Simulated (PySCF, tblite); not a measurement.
# C₆H₅BBrCl: geometry, infrared bands and NMR shifts

What infrared bands and NMR shifts should C₆H₅BBrCl (`C=C1C=CC=C1B(Cl)Br`) show?

Computed with tblite 0.8.0 and PySCF 2.14.0, with density-fitted response routines of our own, on a single molecule in the gas phase. Atoms are numbered from 0 throughout.

## Step 1: The molecule as given

14 atoms, charge 0, multiplicity 1; geometry from: force field or distance geometry start.

Bonds of the start (Å): C0–C1 1.33, C1–C2 1.45, C2–C3 1.31, C3–C4 1.47, C4–C5 1.33, C5–B6 1.58, B6–Cl7 1.85, B6–Br8 2.01, C5–C1 1.48, C0–H9 1.09, C0–H10 1.07, C2–H11 1.09, C3–H12 1.09, C4–H13 1.08.

## Step 2: Optimising the geometry with GFN2-xTB

Job settings and geometry (Å):

```
{"job": {"kind": "relax", "xc": "GFN2-xTB", "basis": "xTB"}, "charge": 0, "multiplicity": 1}
C      0.286700     1.964500    -0.482300
C     -0.241100     0.772400    -0.224500
C     -1.651200     0.474800    -0.115800
C     -1.794300    -0.774000     0.254200
C     -0.469000    -1.379500     0.432100
C      0.460500    -0.476500     0.129900
B      2.017300    -0.773300     0.146500
Cl     3.232500     0.266700    -0.776100
Br     2.701800    -2.497600     0.930300
H     -0.379700     2.803700    -0.685600
H      1.338100     2.143300    -0.473700
H     -2.479600     1.162300    -0.304000
H     -2.742900    -1.282000     0.436600
H     -0.279800    -2.405300     0.710400
```

Started as:

```sh
$ OMP_NUM_THREADS=1 python probes_run.py task.json out
```

This one command runs all jobs of the session in turn.

Output:

```text
step      E/eV     max force
  0    -687.20369    3.045
  1    -687.38373    2.142
  2    -687.48421    1.121
  3    -687.57065    0.719
  4    -687.58912    0.499
  5    -687.60219    0.330
  6    -687.60905    0.335
  7    -687.61327    0.149
  8    -687.61516    0.138
  9    -687.61697    0.153
 10    -687.61846    0.112
 11    -687.61923    0.055
 12    -687.61959    0.043
 13    -687.61982    0.043
 14    -687.62002    0.035
 15    -687.62021    0.039
 16    -687.62039    0.038
 17    -687.62060    0.043
 18    -687.62086    0.045
 19    -687.62114    0.049
 20    -687.62146    0.054
 21    -687.62181    0.059
 22    -687.62225    0.063
 23    -687.62279    0.063
 24    -687.62336    0.073
 25    -687.62380    0.049
 26    -687.62406    0.045
 27    -687.62426    0.042
 28    -687.62450    0.067
 29    -687.62487    0.086
 30    -687.62533    0.075
 31    -687.62578    0.055
 32    -687.62617    0.046
 33    -687.62663    0.072
 34    -687.62721    0.099
 35    -687.62794    0.090
 36    -687.62871    0.082
 37    -687.62940    0.069
 38    -687.62994    0.060
 39    -687.63032    0.057
 40    -687.63055    0.039
 41    -687.63071    0.035
 42    -687.63082    0.043
 43    -687.63088    0.041
 44    -687.63098    0.024
 45    -687.63104    0.017
 46    -687.63109    0.020
 47    -687.63114    0.021
 48    -687.63120    0.017
 49    -687.63123    0.014
 50    -687.63126    0.015
 51    -687.63128    0.017
 52    -687.63130    0.016
 53    -687.63132    0.010
 54    -687.63135    0.012
 55    -687.63136    0.012
 56    -687.63138    0.009
```

Step by step: (not every step is listed)

```csv
step,energy from step 0 (eV),largest force (eV/Å)
0,0.0000,3.0447
1,-0.1800,2.1424
2,-0.2805,1.1207
3,-0.3670,0.7194
4,-0.3854,0.4987
5,-0.3985,0.3303
6,-0.4054,0.3351
7,-0.4096,0.1495
8,-0.4115,0.1382
12,-0.4159,0.0431
16,-0.4167,0.0380
20,-0.4178,0.0537
24,-0.4197,0.0727
28,-0.4208,0.0673
32,-0.4225,0.0460
36,-0.4250,0.0820
40,-0.4269,0.0394
44,-0.4273,0.0243
48,-0.4275,0.0171
51,-0.4276,0.0171
52,-0.4276,0.0158
53,-0.4276,0.0105
54,-0.4277,0.0120
55,-0.4277,0.0120
56,-0.4277,0.0094
```

Close pairs (by a distance rule), those that changed most:

```csv
bond,before (Å),after (Å),change (Å)
B6–Cl7,1.846,1.731,-0.116
B6–Br8,2.014,1.900,-0.114
C5–B6,1.585,1.526,-0.059
C4–C5,1.331,1.373,+0.042
C2–C3,1.310,1.349,+0.039
C3–C4,1.468,1.436,-0.032
C2–H11,1.093,1.074,-0.019
C3–H12,1.091,1.075,-0.017
```

The next job starts from the end point, and lists it.

## Step 3: Harmonic vibrations with GFN2-xTB

Job settings and geometry (Å):

```
{"job": {"kind": "ir", "xc": "GFN2-xTB", "basis": "xTB"}, "charge": 0, "multiplicity": 1}
C      0.284979     1.949066    -0.585039
C     -0.221816     0.769599    -0.215086
C     -1.642704     0.483524    -0.060381
C     -1.784834    -0.805220     0.313530
C     -0.480928    -1.398278     0.419762
C      0.495167    -0.483757     0.111133
B      1.994139    -0.768472     0.130845
Cl     3.211524     0.391123    -0.279149
Br     2.596315    -2.498215     0.637322
H     -0.363377     2.784088    -0.796105
H      1.342104     2.118089    -0.688940
H     -2.416347     1.210019    -0.224694
H     -2.702205    -1.329620     0.508922
H     -0.312694    -2.422418     0.705714
```

Output:

```text
mode    cm-1     km/mol
  1      27.9      0.06
  2     107.7      1.70
  3     124.3      1.91
  4     192.5      0.12
  5     194.8      2.53
  6     229.1      0.86
  7     343.1      0.24
  8     404.9      5.32
  9     423.7     38.54
 10     463.3     12.24
 11     627.3      0.02
 12     663.0     27.22
 13     698.9      5.44
 14     733.2     58.03
 15     783.7      7.49
 16     809.6     17.12
 17     849.9     80.65
 18     862.8      0.38
 19     878.9      0.88
 20     917.1     13.24
 21     939.7      3.18
 22    1051.6     44.76
 23    1089.4      6.29
 24    1161.1      1.30
 25    1215.3    106.72
 26    1290.9     64.53
 27    1315.3     26.47
 28    1390.5      8.54
 29    1457.3    246.79
 30    1571.9     14.36
 31    1667.1     12.97
 32    3100.9     15.22
 33    3124.2     20.53
 34    3138.2     15.74
 35    3145.0      3.37
 36    3152.1     35.93
```

The strongest bands and the atoms that carry them (share of the mass-weighted mode):

```csv
cm⁻¹,km/mol,atoms
424,38.5,B6 64 %
733,58.0,B6 82 %
850,80.7,"B6 43 %, C5 15 %"
1052,44.8,"H12 43 %, H13 22 %, C4 12 %"
1215,106.7,"H13 20 %, H12 17 %, C5 17 %, B6 14 %"
1291,64.5,"C5 40 %, C1 25 %, C4 11 %"
1457,246.8,"C5 41 %, C4 30 %, C2 15 %"
3152,35.9,"H11 55 %, H12 34 %"
```

## Step 4: NMR shieldings: PBE0/pcSseg-1

Settings changed since step 3:

```diff
@@ -1,2 +1,2 @@
-{"job": {"kind": "ir", "xc": "GFN2-xTB", "basis": "xTB"}, "charge": 0, "multiplicity": 1}
+{"job": {"kind": "nmr", "xc": "PBE0", "basis": "pcSseg-1"}, "charge": 0, "multiplicity": 1}
 C      0.284979     1.949066    -0.585039
```

With the program's defaults for keys left out, this is: GIAO PBE0/pcSseg-1 NMR shielding, non-relativistic, gas phase.

Output:

```text
coarse grid: 62272 points
cycle   1  E = -3289.7644726797  dE =  3.242e-01  |g| = 7.580e-01  |ddm| = 3.987e+00
cycle   2  E = -3289.7612829430  dE =  3.190e-03  |g| = 5.105e-01  |ddm| = 8.727e-01
cycle   3  E = -3289.7932757203  dE = -3.199e-02  |g| = 2.263e-01  |ddm| = 6.184e-01
cycle   4  E = -3289.8052069747  dE = -1.193e-02  |g| = 8.902e-02  |ddm| = 2.797e-01
cycle   5  E = -3289.8072217969  dE = -2.015e-03  |g| = 1.907e-02  |ddm| = 9.004e-02
cycle   6  E = -3289.8073121491  dE = -9.035e-05  |g| = 6.904e-03  |ddm| = 2.377e-02
cycle   7  E = -3289.8073239114  dE = -1.176e-05  |g| = 1.584e-03  |ddm| = 7.260e-03
cycle   8  E = -3289.8073245138  dE = -6.024e-07  |g| = 4.918e-04  |ddm| = 1.849e-03
final grid: 130136 points
cycle   9  E = -3289.8073699584  dE =  1.836e-08  |g| = 6.825e-04  |ddm| = 2.171e-03
cycle  10  E = -3289.8073698372  dE =  1.213e-07  |g| = 9.766e-04  |ddm| = 1.696e-03
cycle  11  E = -3289.8073700725  dE = -2.353e-07  |g| = 1.113e-04  |ddm| = 1.011e-03
cycle  12  E = -3289.8073700756  dE = -3.096e-09  |g| = 1.279e-05  |ddm| = 1.037e-04
cycle  13  E = -3289.8073700756  dE = -4.638e-11  |g| = 7.878e-06  |ddm| = 2.012e-05
converged SCF energy = -3289.8073700756

GIAO shielding tensors (ppm)
atom      isotropic    diamagn.    paramagn.     s11        s22        s33       span
  0 C       43.592     252.047    -208.455    -48.822     15.828    163.771    212.592
  1 C       28.156     258.296    -230.139    -73.316     19.964    137.821    211.137
  2 C       40.893     250.612    -209.719    -62.298     48.052    136.926    199.224
  3 C       48.158     253.790    -205.632    -50.630     43.297    151.807    202.438
  4 C       17.015     252.951    -235.936    -86.011      3.182    133.875    219.886
  5 C       48.301     251.729    -203.428    -45.497     32.039    158.361    203.859
  6 B       47.380     190.677    -143.297     24.113     35.882     82.145     58.032
  7 Cl     711.709    1147.532    -435.823    469.297    732.470    933.361    464.065
  8 Br    2215.435    3123.410    -907.975   1680.708   2444.183   2521.413    840.705
  9 H       25.044      29.314      -4.270     23.471     23.588     28.072      4.601
 10 H       23.905      30.849      -6.944     19.501     22.728     29.487      9.986
 11 H       24.775      31.781      -7.006     23.545     23.993     26.787      3.243
 12 H       24.796      30.684      -5.888     23.295     24.472     26.622      3.327
 13 H       23.356      31.668      -8.312     19.786     20.507     29.774      9.988
```

Run time: 57 s. Hardware: 1 thread of Arm Neoverse V1, shared host; peak memory 0.92 GiB.

The references, computed at this level on geometries of the same kind, shield at (ppm): 1H TMS 31.72, 13C TMS 186.9, 11B BF3·OEt2 100.1, 35Cl HCl 950, 79Br HBr 2622. Their shielding less the atom's gives the shift. The references are single molecules in the gas phase.

```csv
atoms,environment,σ (ppm),δ (ppm),δ scaled to CDCl3
C4,alkene CH,17.0,169.9,163.9
C1,fully substituted alkene carbon,28.2,158.8,153.0
C2,alkene CH,40.9,146.0,140.6
C0,terminal =CH2 carbon,43.6,143.3,138.0
C3,alkene CH,48.2,138.8,133.5
C5,fully substituted alkene carbon,48.3,138.6,133.4
H13,hydrogen on an alkene CH,23.36,8.36,7.99
H10,hydrogen on a terminal =CH2 carbon,23.91,7.81,7.47
H11,hydrogen on an alkene CH,24.78,6.94,6.65
H12,hydrogen on an alkene CH,24.80,6.92,6.63
H9,hydrogen on a terminal =CH2 carbon,25.04,6.67,6.40
B6,"boron bonded to C, Br, Cl",47.4,52.7,–
Cl7,chlorine bonded to B,712,238,–
Br8,bromine bonded to B,2215,407,–
```

The scaled column applies a straight-line fit of computed shieldings to shifts measured in CDCl3, with any fitted terms for Cl, Br or S neighbours (root-mean-square error 0.16 ppm for H, 1.9 ppm for C).

Charges from the same density, by scheme (e):

```csv
atoms,Mulliken,IAO,Hirshfeld,ESP fit
C0,0.04,-0.23,-0.04,-0.43
C1,-0.36,0.02,0.00,0.29
C2,0.01,-0.14,-0.04,-0.41
C3,-0.05,-0.17,-0.05,-0.05
C4,-0.05,-0.08,-0.02,-0.18
C5,-0.24,-0.18,-0.12,0.01
B6,0.58,0.04,0.12,0.03
Cl7,-0.20,-0.05,-0.05,-0.09
Br8,-0.24,-0.03,-0.06,-0.09
```

Mayer bond orders: C0–C1 1.87, C1–C2 1.10, C2–C3 1.65, C3–C4 1.17, C4–C5 1.59, C5–B6 1.07, B6–Cl7 1.09, B6–Br8 1.05, C5–C1 1.03.

Ring of atoms C1, C2, C3, C4, C5: NICS(0) 0.7, NICS(1) -4.7, NICS(1)zz -6.2 ppm (means of both faces).

## Step 5: Summary of results

```
                                   quantity                                         value
  strongest single infrared mode (GFN2-xTB)                         1457 cm⁻¹, 247 km/mol
               zero-point energy (GFN2-xTB)                                 57.4 kcal/mol
     13C shifts against TMS (PBE0/pcSseg-1)  169.9, 158.8, 146.0, 143.3, 138.8, 138.6 ppm
      1H shifts against TMS (PBE0/pcSseg-1)              8.36, 7.81, 6.94, 6.92, 6.67 ppm
11B shifts against BF3·OEt2 (PBE0/pcSseg-1)                                      52.7 ppm
    35Cl shifts against HCl (PBE0/pcSseg-1)                                       238 ppm
    79Br shifts against HBr (PBE0/pcSseg-1)                                       407 ppm
```

In words: The optimisation took 56 steps and gained 0.428 eV; among the close pairs (by a distance rule), B6–Cl7 changed most, from 1.846 to 1.731 Å. All 36 modes are real, so the xTB geometry is a minimum. The strongest single mode, at 1457 cm⁻¹, moves mainly C5 and C4. GFN2-xTB is a fitted tight-binding method: band positions and strengths are rough. Its intensities can rank the bands wrongly. At PBE0/pcSseg-1: The widest tensor belongs to Br8: span 841 ppm, with a paramagnetic part of -908 ppm. Spin-orbit coupling is left out, which matters for shieldings and couplings at and beside the heavy atoms.
